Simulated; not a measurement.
# SnSe: the cost of one run

Program: an electronic-structure code. Level of theory: plane waves, PAW; no local fields, no excitons. These are calculated values, not measurements.

**1. The starting structure**

Symmetry: Pmn2_1, No. 31, orthorhombic system. Conventional cell: a = 4.161 Å, b = 28.968 Å, c = 4.606 Å, α = 90.00°, β = 90.00°, γ = 90.00°. Sn (site symmetry m) has 3 Se at 2.70 to 2.80 Å as nearest neighbours. Se (site symmetry m) has 3 Sn at 2.70 to 2.80 Å as nearest neighbours.

As a file:

```cif
data_structure
_symmetry_space_group_name_H-M 'Pmn2_1'
_symmetry_Int_Tables_number 31
_cell_length_a 4.1612
_cell_length_b 28.9677
_cell_length_c 4.6057
_cell_angle_alpha 90.000
_cell_angle_beta 90.000
_cell_angle_gamma 90.000
_cell_volume 555.17
loop_
_atom_site_label
_atom_site_type_symbol
_atom_site_symmetry_multiplicity
_atom_site_Wyckoff_symbol
_atom_site_fract_x
_atom_site_fract_y
_atom_site_fract_z
_atom_site_occupancy
Sn1 Sn 2 a 0.00000 0.05032 0.90172 1
Se1 Se 2 a 0.50000 0.04161 0.49828 1
```

Cell and atoms come from an earlier r2SCAN relaxation. The cell holds one sheet and vacuum, and is periodic in the plane alone; ε, where given, is a mean over the whole height of the cell, so ε₂ and ε₁ − 1 scale inversely with that height and aren't the sheet's own values. Spin-orbit coupling, which matters for Sn, is in the runs so named alone.

**2. Optics, PBE**

Input file input.yaml:

```yaml
crystal:
  lattice:
    - [4.6057058896, 0.0, 0.0]
    - [0.0, 4.1611566033, 0.0]
    - [0.0, 0.0, 28.9676653036]
  atoms:
    - { symbol: Sn, position: [0.0982839307, 0.0, 0.3782730746] }
    - { symbol: Se, position: [0.5017160693, 0.5, 0.3695634191] }
    - { symbol: Sn, position: [0.5982839307, 0.5, 0.277630665] }
    - { symbol: Se, position: [0.0017160693, 0.0, 0.2863403205] }
  periodic: [true, true, false]
kpoints:
  mp_grid: { grid: [4, 6, 1] }
hamiltonian:
  xc: pbe
scf:
  occupations: { method: fixed }
output:
  optics:
    e_range: [0, 12]
    de: 0.05
    sigma: 0.1
    bands: { spectra_wanted_up_to: 12 }
```

Run with:

```
> dft run input.yaml --threads 4 --pin off --max-ram 5529MiB --backend cpu --events-out ev --progress --plain --runs-dir out
```

What time and memory should one allow on 4 threads of Arm Neoverse V1, shared host?

About 76 s, with a peak of 1.9 GiB.
